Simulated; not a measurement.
# CdPt2: one candidate structure, part 2 of 3

Where does CdPt2 go from the start given, rutile type (P4_2/mnm, No. 136)?

DFT PBE, scalar-relativistic, plane waves, PAW. The steps go on from the part before.

## Step 3: Coarse relaxation

File input.yaml:

```yaml
crystal:
  lattice:
    - [5.6374021542, 0.0, 0.0]
    - [0.0, 5.6374021542, 0.0]
    - [0.0, 0.0, 3.6310563723]
  atoms:
    - { symbol: Cd, position: [0.0, 0.0, 0.0] }
    - { symbol: Cd, position: [0.5, 0.5, 0.5] }
    - { symbol: Pt, position: [0.306, 0.306, 0.0] }
    - { symbol: Pt, position: [0.194, 0.806, 0.5] }
    - { symbol: Pt, position: [0.694, 0.694, 0.0] }
    - { symbol: Pt, position: [0.806, 0.194, 0.5] }
basis:
  ecutwfc: 420
kpoints:
  mp_grid: { grid: [4, 4, 6] }
hamiltonian:
  xc: pbe
scf:
  occupations: { method: gaussian, width: 0.1 }
  lower_state_search: "off"
output:
  forces: true
  stress: true
  eigenvalues: true
relax:
  adjacent_minimum: "off"
  f_tol: 0.04
  max_steps: 70
  cell: { stress_tol: 0.4 }
```

Started as:

```console
$ dft run input.yaml --threads 1 --pin off --max-ram 2560MiB --backend cpu --events-out ev --progress --plain --runs-dir out
```

What it wrote:

```text
Warning: RAYON_NUM_THREADS=1 ignored (pool sized by the plan → 1); use --threads N
Engine: dft, aarch64-unknown-linux-gnu
Pseudopotentials: kind: paw
Pseudopotential: Cd, paw, valence charge 20, recommended cutoff 420 eV (normal), Cd.paw
Pseudopotential: Pt, paw, valence charge 18, recommended cutoff 420 eV (normal), Pt.paw
Functional definition: PBE
  parameter kappa = 0.804
  parameter beta = 0.06672455060314922
  exchange = pbe_x(kappa = kappa, mu = beta*pi^2/3)
  correlation = pbe_c(beta = beta)
Crystal: 6 atoms, lattice volume = 115.396 Å³
Basis set: ecut = 420 eV, 2249 PW (Γ), exchange–correlation on 80×80×50 points (8 copies of the dense FFT grid, shifted against one another)
Bands: 68, of which v1, the nominal top of the filled ones, is band 56 counted from 1 (55 counted from 0)
Symmetry: 16 space group operations
Space group: P42/mnm (ITA 136), of the structure as read, at distance tolerance 4.9e-5 Å
k-points: 24 of 96
Non-local potential: Cd, projectors of the file, l = 0: 3, l = 1: 2, l = 2: 2, l = 3: 1
Non-local potential: Pt, projectors of the file, l = 0: 3, l = 1: 2, l = 2: 2, l = 3: 1
PAW form: soft (Blöchl's): semilocal exchange-correlation on the pseudo side does not see the compensation charge
PAW one-centre angular grid: Cd, 590 points (default); XC on 64 Gauss nodes
PAW one-centre angular grid: Pt, 590 points (default); XC on 64 Gauss nodes
Initial density: superposition of atomic densities (neutral atoms: chi_scale 0, normalization atom), corrected by the library's trained network
Initial wavefunctions: pseudopotential atomic-orbital guess
Functional: x = pbe(κ = 0.804, μ = 0.2195149727645171), c = pbe(β = 0.06672455060314922)
SCF iter   1: F=—  HF=-66592.084084 eV  |F-HF|=—  |Δ(HF+E_count)|=         —  Δρ=6.79e-3  dr2=4.07e-2  ethr=1.77e-3  ⟨swp⟩=5.4  Hψ=5708  notcnv=0  defer=47
preconditioner: auto → LDOS  [metal: Δε(μ)=0.031 eV  Ē_g=10.269 eV  σ=0.100 eV  W_gap=0.17  n_scr=38 (ndim 8)  ℏωp=27.7 eV  f_vac=0.012  D(μ)=2.71/eV (n_scr^D=18)  β→1.0]
SCF iter   2: F=—  HF=-66592.082923 eV  |F-HF|=—  |Δ(HF+E_count)|=   1.16e-3  Δρ=4.98e-3  dr2=2.44e-2  ethr=3.64e-5  ⟨swp⟩=2.1  Hψ=3246  notcnv=0  defer=122
SCF iter   3: F=—  HF=-66592.075659 eV  |F-HF|=—  |Δ(HF+E_count)|=   7.26e-3  Δρ=6.46e-4  dr2=3.17e-4  ethr=2.18e-5  ⟨swp⟩=2.0  Hψ=2706  notcnv=0  defer=122
SCF iter   4: F=—  HF=-66592.075591 eV  |F-HF|=—  |Δ(HF+E_count)|=   6.80e-5  Δρ=1.44e-4  dr2=1.53e-5  ethr=2.83e-7  ⟨swp⟩=2.0  Hψ=2976  notcnv=0  defer=98
SCF iter   5: F=—  HF=-66592.075621 eV  |F-HF|=—  |Δ(HF+E_count)|=   2.92e-5  Δρ=3.43e-5  dr2=1.19e-6  ethr=1.37e-8  ⟨swp⟩=3.0  Hψ=2830  notcnv=0  defer=98
SCF iter   6: F=-66592.075621 eV  HF=-66592.075621 eV  |F-HF|=5.60e-8  |Δ(HF+E_count)|=   2.26e-7  Δρ=8.75e-6  dr2=4.27e-8  ethr=8.93e-11  ⟨swp⟩=9.4  Hψ=7037  notcnv=0
SCF 1 converged in 6 iterations: F = -66592.075621 eV  dr2 = 4.27e-8
relax step   1: F+E_penalty+E_count = -66592.07562081 eV  Δ(F+E_penalty+E_count) = +0.000e0 eV  max|allowed force component| = 1.265e0 eV/Å  Δτ_max = 0.0000 Å  P = +33.364 GPa  Ω = 115.396 Å³  (6 SCF iters, dr2 threshold 1.00e-7 eV, accepted)
Crystal: 6 atoms, lattice volume = 128.344 Å³
Basis set: ecut = 420 eV, 2521 PW (Γ), exchange–correlation on 80×80×50 points (8 copies of the dense FFT grid, shifted against one another)
Initial density: handed on by an earlier stage of this run
Initial wavefunctions: those handed on with the density
iter 1 solved again at ethr=5.47e-5 eV; its pass at ethr=3.10e-3 eV (dr2=6.13e-2 eV) is discarded
SCF iter   1: F=—  HF=-66594.062356 eV  |F-HF|=—  |Δ(HF+E_count)|=         —  Δρ=6.33e-3  dr2=6.21e-2  ethr=5.47e-5  ⟨swp⟩=2.1  Hψ=7837  notcnv=0
preconditioner: auto → LDOS  [metal: Δε(μ)=0.017 eV  Ē_g=9.450 eV  σ=0.100 eV  W_gap=0.09  n_scr=38 (ndim 8)  ℏωp=26.2 eV  f_vac=0.027  D(μ)=2.73/eV (n_scr^D=10)  β→1.0]
SCF iter   2: F=—  HF=-66594.062857 eV  |F-HF|=—  |Δ(HF+E_count)|=   5.00e-4  Δρ=5.88e-3  dr2=5.59e-2  ethr=5.47e-5  ⟨swp⟩=2.2  Hψ=2949  notcnv=0
SCF iter   3: F=—  HF=-66594.049190 eV  |F-HF|=—  |Δ(HF+E_count)|=   1.37e-2  Δρ=7.68e-4  dr2=8.83e-4  ethr=4.99e-5  ⟨swp⟩=2.0  Hψ=2393  notcnv=0
SCF iter   4: F=—  HF=-66594.049034 eV  |F-HF|=—  |Δ(HF+E_count)|=   1.56e-4  Δρ=1.38e-4  dr2=2.01e-5  ethr=7.89e-7  ⟨swp⟩=2.0  Hψ=2260  notcnv=0
SCF iter   5: F=—  HF=-66594.048983 eV  |F-HF|=—  |Δ(HF+E_count)|=   5.12e-5  Δρ=4.69e-5  dr2=1.56e-6  ethr=1.80e-8  ⟨swp⟩=2.1  Hψ=2725  notcnv=0
SCF iter   6: F=-66594.048983 eV  HF=-66594.048983 eV  |F-HF|=4.83e-8  |Δ(HF+E_count)|=   2.31e-7  Δρ=1.06e-5  dr2=6.24e-8  ethr=5.36e-10  ⟨swp⟩=8.0  Hψ=6622  notcnv=0
SCF 2 converged in 6 iterations: F = -66594.048983 eV  dr2 = 6.24e-8
relax step   2: F+E_penalty+E_count = -66594.04898327 eV  Δ(F+E_penalty+E_count) = -1.973e0 eV  max|allowed force component| = 1.127e-2 eV/Å  Δτ_max = 0.0329 Å  P = +12.378 GPa  Ω = 128.344 Å³  energy of the carried Pulay correction = -5.724e-3 eV  (6 SCF iters, dr2 threshold 6.00e-7 eV, accepted)
Crystal: 6 atoms, lattice volume = 136.448 Å³
Basis set: ecut = 420 eV, 2689 PW (Γ), exchange–correlation on 80×80×50 points (8 copies of the dense FFT grid, shifted against one another)
iter 1 solved again at ethr=2.97e-5 eV; its pass at ethr=3.10e-3 eV (dr2=3.33e-2 eV) is discarded
SCF iter   1: F=—  HF=-66594.619697 eV  |F-HF|=—  |Δ(HF+E_count)|=         —  Δρ=4.70e-3  dr2=3.40e-2  ethr=2.97e-5  ⟨swp⟩=2.1  Hψ=8918  notcnv=0
preconditioner: auto → LDOS  [metal: Δε(μ)=0.055 eV  Ē_g=9.021 eV  σ=0.100 eV  W_gap=0.30  n_scr=38 (ndim 8)  ℏωp=25.4 eV  f_vac=0.037  D(μ)=3.12/eV (n_scr^D=18)  β→1.0]
SCF iter   2: F=—  HF=-66594.619474 eV  |F-HF|=—  |Δ(HF+E_count)|=   2.23e-4  Δρ=3.87e-3  dr2=2.88e-2  ethr=2.97e-5  ⟨swp⟩=2.0  Hψ=2772  notcnv=0
SCF iter   3: F=—  HF=-66594.611616 eV  |F-HF|=—  |Δ(HF+E_count)|=   7.86e-3  Δρ=4.52e-4  dr2=2.95e-4  ethr=2.57e-5  ⟨swp⟩=2.0  Hψ=2292  notcnv=0
SCF iter   4: F=—  HF=-66594.611570 eV  |F-HF|=—  |Δ(HF+E_count)|=   4.60e-5  Δρ=8.93e-5  dr2=7.50e-6  ethr=2.63e-7  ⟨swp⟩=2.0  Hψ=2540  notcnv=0
SCF iter   5: F=—  HF=-66594.611571 eV  |F-HF|=—  |Δ(HF+E_count)|=   3.24e-7  Δρ=3.06e-5  dr2=1.11e-6  ethr=5.36e-10  ⟨swp⟩=7.0  Hψ=7085  notcnv=0
SCF iter   6: F=-66594.611571 eV  HF=-66594.611571 eV  |F-HF|=3.98e-8  |Δ(HF+E_count)|=   5.62e-8  Δρ=7.07e-6  dr2=3.23e-8  ethr=5.36e-10  ⟨swp⟩=4.9  Hψ=5803  notcnv=0
SCF 3 converged in 6 iterations: F = -66594.611571 eV  dr2 = 3.23e-8
relax step   3: F+E_penalty+E_count = -66594.61157067 eV  Δ(F+E_penalty+E_count) = -5.626e-1 eV  max|allowed force component| = 1.898e-1 eV/Å  Δτ_max = 0.0340 Å  P = +4.525 GPa  Ω = 136.448 Å³  energy of the carried Pulay correction = -9.009e-3 eV  (6 SCF iters, dr2 threshold 6.00e-7 eV, accepted)
[... from here on, the SCF cycles and remarks between the steps are left out ...]
relax step   4: F+E_penalty+E_count = -66594.91801276 eV  Δ(F+E_penalty+E_count) = -3.064e-1 eV  max|allowed force component| = 2.631e-1 eV/Å  Δτ_max = 0.0532 Å  P = +0.726 GPa  Ω = 140.704 Å³  energy of the carried Pulay correction = -1.065e-2 eV  (6 SCF iters, dr2 threshold 6.00e-7 eV, accepted)
relax step   5: F+E_penalty+E_count = -66595.16701505 eV  Δ(F+E_penalty+E_count) = -2.490e-1 eV  max|allowed force component| = 1.915e-1 eV/Å  Δτ_max = 0.0691 Å  P = -1.329 GPa  Ω = 141.745 Å³  energy of the carried Pulay correction = -1.105e-2 eV  (6 SCF iters, dr2 threshold 6.00e-7 eV, accepted)
relax step   6: F+E_penalty+E_count = -66595.18698070 eV  Δ(F+E_penalty+E_count) = -1.997e-2 eV  max|allowed force component| = 2.931e-1 eV/Å  Δτ_max = 0.0792 Å  P = -1.930 GPa  Ω = 140.018 Å³  energy of the carried Pulay correction = -1.039e-2 eV  (6 SCF iters, dr2 threshold 6.00e-7 eV, accepted)
relax step   7: F+E_penalty+E_count = -66595.25023226 eV  Δ(F+E_penalty+E_count) = -6.325e-2 eV  max|allowed force component| = 2.934e-2 eV/Å  Δτ_max = 0.0375 Å  P = +0.697 GPa  Ω = 137.374 Å³  energy of the carried Pulay correction = -9.371e-3 eV  (5 SCF iters, dr2 threshold 6.00e-7 eV, accepted)
relax step   8: F+E_penalty+E_count = -66595.25189708 eV  Δ(F+E_penalty+E_count) = -1.665e-3 eV  max|allowed force component| = 2.377e-2 eV/Å  Δτ_max = 0.0013 Å  P = -0.015 GPa  Ω = 138.021 Å³  energy of the carried Pulay correction = -9.622e-3 eV  (4 SCF iters, dr2 threshold 6.00e-7 eV, accepted)
relax step   9: F+E_penalty+E_count = -66595.42666878 eV  Δ(F+E_penalty+E_count) = -1.748e-1 eV  max|allowed force component| = 3.115e-2 eV/Å  Δτ_max = 0.0000 Å  P = +2.073 GPa  Ω = 138.021 Å³  stress off target by 5.40e0 GPa  SCF on the basis re-selected at this cell (its energy is not comparable with the rows above)  (6 SCF iters)
relax step  10: F+E_penalty+E_count = -66595.49460918 eV  Δ(F+E_penalty+E_count) = -6.794e-2 eV  max|allowed force component| = 1.090e-2 eV/Å  Δτ_max = 0.0169 Å  P = +0.853 GPa  Ω = 139.734 Å³  energy of the carried Pulay correction = -6.202e-4 eV  (5 SCF iters, dr2 threshold 6.00e-7 eV, accepted)
relax step  11: F+E_penalty+E_count = -66595.52001161 eV  Δ(F+E_penalty+E_count) = -2.540e-2 eV  max|allowed force component| = 6.069e-2 eV/Å  Δτ_max = 0.0186 Å  P = +0.175 GPa  Ω = 140.803 Å³  energy of the carried Pulay correction = -1.040e-3 eV  (5 SCF iters, dr2 threshold 6.00e-7 eV, accepted)
relax step  12: F+E_penalty+E_count = -66595.52053502 eV  Δ(F+E_penalty+E_count) = -5.234e-4 eV  max|allowed force component| = 1.723e-2 eV/Å  Δτ_max = 0.0051 Å  P = -0.126 GPa  Ω = 141.124 Å³  energy of the carried Pulay correction = -1.154e-3 eV  (4 SCF iters, dr2 threshold 2.30e-7 eV, accepted)
Basis set: ecut = 420 eV, 2707 PW (Γ), exchange–correlation on 80×80×64 points (8 copies of the dense FFT grid, shifted against one another)
iter 1 solved again at ethr=1.62e-7 eV; its pass at ethr=3.10e-3 eV (dr2=1.81e-4 eV) is discarded
SCF iter   1: F=—  HF=-66595.521259 eV  |F-HF|=—  |Δ(HF+E_count)|=         —  Δρ=1.09e-4  dr2=2.01e-6  ethr=1.62e-7  ⟨swp⟩=3.0  Hψ=9488  notcnv=0
preconditioner: auto → LDOS  [insulator: Δε(μ)=0.102 eV  Ē_g=8.839 eV  σ=0.100 eV  W_gap=0.52  n_scr=38 (ndim 8)  ℏωp=25.0 eV  f_vac=0.016  D(μ)=4.94/eV (n_scr^D=30)  ε∞_Penn≈9.0  β→1.0]
SCF iter   2: F=—  HF=-66595.521343 eV  |F-HF|=—  |Δ(HF+E_count)|=   8.48e-5  Δρ=3.23e-5  dr2=8.55e-7  ethr=1.79e-9  ⟨swp⟩=2.0  Hψ=2981  notcnv=0
SCF iter   3: F=—  HF=-66595.521343 eV  |F-HF|=—  |Δ(HF+E_count)|=   4.05e-7  Δρ=1.15e-5  dr2=1.24e-7  ethr=7.64e-10  ⟨swp⟩=2.0  Hψ=2967  notcnv=0
SCF iter   4: F=-66595.521343 eV  HF=-66595.521343 eV  |F-HF|=6.24e-9  |Δ(HF+E_count)|=   6.54e-8  Δρ=2.12e-6  dr2=3.25e-9  ethr=3.43e-12  ⟨swp⟩=3.6  Hψ=6404  notcnv=0
SCF 13 converged in 4 iterations: F = -66595.521343 eV  dr2 = 3.25e-9
relax step  13: F+E_penalty+E_count = -66595.52134312 eV  Δ(F+E_penalty+E_count) = -8.081e-4 eV  max|allowed force component| = 1.731e-2 eV/Å  Δτ_max = 0.0000 Å  P = -0.137 GPa  Ω = 141.124 Å³  stress off target by 1.83e-1 GPa  SCF on the basis re-selected at this cell (its energy is not comparable with the rows above)  (4 SCF iters)
basis re-selected at this cell: Δ(F+E_penalty+E_count) = -8.081e-4 eV, ΔP = -0.011 GPa vs the last step (what re-selecting the basis moved, of the pressure what is left beyond the Pulay correction that the steps carried, after the strain that the cell walked since its last selection, with what the two solves' SCF thresholds leave and, on support functions, any second-order correction that the steps lacked; it is no measure of the basis error at this ecutwfc). The dense FFT grid was sized anew with the basis: this SCF ran on 40×40×32 points, the steps before it on 40×40×30, so part of this shift can come from that change (see relax.cell in the input reference). This SCF's stress stands 1.83e-1 GPa from its target on what of the cell is left free (relax.cell.stress_tol is 4.00e-1 GPa) and its largest allowed force component is 1.73e-2 eV/Å (relax.f_tol is 4.00e-2 eV/Å): within both
SCF converged after 4 iterations
Free energy (F): -66595.521343 eV
Harris-Foulkes:  -66595.521343 eV  (|F-HF|=6.24e-9)
Internal energy: -66595.496648 eV  (E = F + TS)
E sigma→0 (E₀):  -66595.508996 eV
Entropy (-TS):   -0.024695 eV (-4.116 meV/atom)
Fermi energy:    12.003568 eV
--- Per-component energies (eV) ---
  E_band       = -2046.120669
  E_kinetic    = 3563.726803
  E_local      = -16070.392820  (includes V_loc(G=0)·N_el)
  E_nonlocal   = 873.904320
  E_hartree    = 6733.342456
  E_xc         = -1394.304121
  E_vxc        = -1645.572529  (∫ρ·V_xc dr)
  E_paw        = -45983.399994  (= ΣΔE_a)
  E_vpaw       = -2234.475991  (= ΣTr[D̂ρ^β])
  E_aug_tail   = 0.000847  (compensation charges beyond the density's cutoff)
  E_ewald      = -14318.374140
  E_smearing   = -0.024695  (= −TS)
  E_closure    = 0.000000  (closes the sum)
  Σ components = -66595.521343   (vs F -66595.521343, Δ=0.00e0)
--- Forces (eV/Å), atoms counted from 1 ---
  atom   1  Cd     0.00000000    -0.00000000     0.00000000
  atom   2  Cd     0.00000000    -0.00000000     0.00000000
  atom   3  Pt     0.01730828     0.01730828    -0.00000000
  atom   4  Pt    -0.01730828     0.01730828    -0.00000000
  atom   5  Pt    -0.01730828    -0.01730828     0.00000000
  atom   6  Pt     0.01730828    -0.01730828     0.00000000
  max |Σ_I F_I| component: 3.47e-17 eV/Å
--- Stress (GPa, compression-positive) ---
       -0.114787      -0.000000       0.000000
       -0.000000      -0.114787      -0.000000
        0.000000      -0.000000      -0.182506
  P = ⅓ Tr σ = -0.1374 GPa (-1.374 kbar)
--- Band table (eV; the first three rows and the last of 24) ---
  k-point 0: bands = ["-89.7210", "-89.7209", "-84.6868", "-84.6866", "-84.6760", "-84.6760", "-50.8248", "-50.8248", "-50.7682", "-50.7680", "-50.7455", "-50.7455", "-39.2547", "-39.2479", "-39.0466", "-39.0466", "-38.9802", "-38.9717", "-38.9576", "-38.9576", "-38.7757", "-38.7757", "-38.7611", "-38.7543", "3.5242", "3.9006", "4.0832", "4.1622", "4.1622", "4.2472", "4.2472", "4.3043", "4.3172", "4.3422", "5.4903", "8.0878", "8.6186", "8.9713", "8.9713", "9.6971", "9.9845", "10.1949", "10.4067", "10.6394", "10.6394", "10.8451", "10.8451", "10.9113", "11.1666", "11.2672", "11.2672", "11.4057", "11.5718", "11.6771", "11.7625", "11.7625", "12.8866", "12.8866", "13.9387", "15.4212", "15.9827", "18.1959", "18.1959", "19.7241", "20.0830", "20.9692", "20.9920", "21.1423"]
  k-point 1: bands = ["-89.7210", "-89.7209", "-84.6868", "-84.6866", "-84.6760", "-84.6760", "-50.8248", "-50.8248", "-50.7681", "-50.7679", "-50.7456", "-50.7456", "-39.2540", "-39.2481", "-39.0466", "-39.0466", "-38.9802", "-38.9729", "-38.9574", "-38.9574", "-38.7758", "-38.7758", "-38.7606", "-38.7548", "3.5532", "3.8883", "4.1204", "4.1302", "4.1302", "4.2208", "4.2208", "4.2998", "4.3080", "4.3323", "5.6570", "8.0441", "8.6929", "9.1614", "9.1614", "9.7207", "9.9692", "10.1254", "10.4593", "10.5641", "10.5641", "10.8093", "10.8093", "10.8737", "11.2456", "11.2575", "11.4035", "11.4035", "11.5900", "11.7384", "11.7384", "11.7604", "12.7487", "12.9563", "12.9563", "15.6879", "17.4788", "17.4858", "18.2217", "18.2217", "19.1083", "19.1083", "20.7585", "20.9270"]
  k-point 2: bands = ["-89.7210", "-89.7209", "-84.6868", "-84.6867", "-84.6760", "-84.6760", "-50.8248", "-50.8248", "-50.7678", "-50.7677", "-50.7457", "-50.7457", "-39.2523", "-39.2488", "-39.0467", "-39.0467", "-38.9799", "-38.9757", "-38.9569", "-38.9569", "-38.7758", "-38.7758", "-38.7594", "-38.7560", "3.6316", "3.8351", "4.0425", "4.0425", "4.1830", "4.2000", "4.2000", "4.2803", "4.2926", "4.3110", "6.2125", "7.7835", "8.8806", "9.5461", "9.5461", "9.7166", "9.8268", "10.1439", "10.2652", "10.2652", "10.5984", "10.6524", "10.7341", "11.0059", "11.0690", "11.0690", "11.5109", "11.5109", "11.6453", "11.7144", "11.7144", "11.7894", "12.6573", "13.1925", "13.1925", "15.3706", "16.4608", "16.7304", "16.7304", "19.1005", "19.1505", "19.1982", "19.1982", "20.6250"]
  k-point 23: bands = ["-89.7209", "-89.7209", "-84.6867", "-84.6867", "-84.6760", "-84.6760", "-50.8248", "-50.8248", "-50.7676", "-50.7676", "-50.7458", "-50.7458", "-39.2503", "-39.2503", "-39.0468", "-39.0468", "-38.9782", "-38.9782", "-38.9568", "-38.9568", "-38.7768", "-38.7768", "-38.7566", "-38.7566", "3.7528", "3.7528", "3.9854", "3.9854", "4.1935", "4.1935", "4.2079", "4.2079", "4.3149", "4.3149", "7.3215", "7.3215", "9.5068", "9.5068", "9.9858", "9.9858", "10.0134", "10.0134", "10.0342", "10.0342", "10.8866", "10.8866", "11.0438", "11.0438", "11.1691", "11.1691", "11.2379", "11.2379", "11.4069", "11.4069", "11.8814", "11.8814", "12.6560", "12.6560", "12.9779", "12.9779", "13.1927", "13.1927", "21.2744", "21.2744", "22.0386", "22.0386", "22.3701", "22.3701"]
--- Relaxed structure (11 steps of the walk, 11 accepted, 2 SCFs on fresh bases) ---
  F+E_penalty+E_count = -66595.52134312 eV   max|allowed force component| = 1.731e-2 eV/Å   (the final SCF, on the basis selected at the relaxed cell)
  cell:  # Å, volume = 141.1238 Å³
    - [5.5300146537480535, 1.616815636898374e-33, 4.011381211908268e-32]
    - [7.24779423437202e-34, 5.5300146537480535, -1.0802001022381377e-32]
    - [2.353910094900655e-32, -6.957579674653364e-33, 4.6147459203053325]
  atoms:
    - { symbol: Cd, position: [1.1282950144880922e-18, -3.077168221331165e-19, -5.573185511727026e-34] }
    - { symbol: Cd, position: [0.5, 0.5, 0.49999999999999994] }
    - { symbol: Pt, position: [0.3303545528340276, 0.3303545528340276, 7.345555566846645e-34] }
    - { symbol: Pt, position: [0.16964544716597235, 0.8303545528340278, 0.49999999999999994] }
    - { symbol: Pt, position: [0.6696454471659723, 0.6696454471659723, -8.426029287356387e-35] }
    - { symbol: Pt, position: [0.8303545528340278, 0.16964544716597235, 0.49999999999999994] }
```

Wall time 2.3 min (1 thread of Arm Neoverse V2, shared host); peak memory 0.49 GiB.

Relaxation path:

```
step  E - E(step 1) (eV/cell)  largest force component (eV/Å)  pressure (GPa)  volume (Å³)
   1                   0.0000                          1.2650           33.36       115.40
   2                  -1.9734                          0.0113           12.38       128.34
   3                  -2.5360                          0.1898            4.53       136.45
   4                  -2.8424                          0.2631            0.73       140.70
   5                  -3.0914                          0.1915           -1.33       141.74
   6                  -3.1114                          0.2931           -1.93       140.02
   7                  -3.1746                          0.0293            0.70       137.37
   8                  -3.1763                          0.0238           -0.02       138.02
   9                  -3.3510                          0.0312            2.07       138.02
  10                  -3.4190                          0.0109            0.85       139.73
  11                  -3.4444                          0.0607            0.18       140.80
  12                  -3.4449                          0.0172           -0.13       141.12
  13                  -3.4457                          0.0173           -0.14       141.12
```

Step 1 is the start. Steps 9, 13 each repeat the geometry before them on a plane-wave basis chosen anew, so the energy can jump there without any move.

|  | before | after | change |
| --- | --- | --- | --- |
| a (Å) | 5.637 | 5.530 | -1.9 % |
| b (Å) | 5.637 | 5.530 | -1.9 % |
| c (Å) | 3.631 | 4.615 | +27.1 % |
| volume (Å³/atom) | 19.23 | 23.52 | +22.3 % |
| shortest distance (Å) | 2.385 | 2.584 | +8.3 % |
| space group (0.01 Å) | P4_2/mnm | P4_2/mnm | same |

The run keeps the 16 symmetry operations of the start, so it could not have lowered the symmetry.

(Part 2 of 3 ends here.)
